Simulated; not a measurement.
# CoWO3: the cost of one run

Computed with an electronic-structure code (DFT PBE, scalar-relativistic, plane waves, PAW, unless a step's input says otherwise).

## Step 1: The system as given

It takes space group P4/mmm (No. 123, tetragonal). Conventional cell: a = 3.243 Å, b = 3.243 Å, c = 4.995 Å, α = 90.00°, β = 90.00°, γ = 90.00°. Co (site symmetry 4/mmm) has 2 O at 1.87 Å as nearest neighbours. W (site symmetry 4/mmm) is surrounded by 4 Co at 2.29 Å and 2 O at 2.50 Å. Around O (site symmetry 4mm) lie 1 O at 1.25 Å. O (site symmetry 4/mmm) has 8 O at 2.38 Å and 2 W at 2.50 Å as nearest neighbours.

Structure file:

```xyz
5
Lattice="3.2431 0.0000 0.0000 0.0000 3.2431 0.0000 0.0000 0.0000 4.9953" Properties=species:S:1:pos:R:3 pbc="T T T"
Co    1.6216    1.6216    2.4976
W     0.0000    0.0000    2.4976
O     1.6216    1.6216    0.6264
O     1.6216    1.6216    4.3689
O     0.0000    0.0000    0.0000
```

Recipe of the guess: random cell by space group and Wyckoff sites (P4/mmm, No. 123). The dimensions are guesses.

## Step 2: Probe: one point on a coarse mesh

File input.yaml:

```yaml
crystal:
  lattice:
    - [3.24311249, 0.0, 0.0]
    - [0.0, 3.24311249, 0.0]
    - [0.0, 0.0, 4.99526224]
  atoms:
    - { symbol: Co, position: [0.5, 0.5, 0.5], spin: 3.0 }
    - { symbol: W, position: [0.0, 0.0, 0.5] }
    - { symbol: O, position: [0.5, 0.5, 0.12540068] }
    - { symbol: O, position: [0.5, 0.5, 0.87459932] }
    - { symbol: O, position: [0.0, 0.0, 0.0] }
basis:
  ecutwfc: 420
kpoints:
  mp_grid: { grid: [6, 6, 4] }
hamiltonian:
  xc: pbe
scf:
  occupations: { method: gaussian, width: 0.1 }
  lower_state_search: "off"
output:
  forces: true
  stress: true
  eigenvalues: true
  populations: true
magnetization:
  spin_polarized: true
```

The run is started by

```sh
dft run input.yaml --threads 1 --pin off --max-ram 2560MiB --backend cpu --events-out ev --progress --plain --runs-dir out
```

**Question.** How long does this run take on 1 thread of Arm Neoverse V1, shared host, and how much memory does it need?

About 19 s, with a peak of 0.38 GiB.
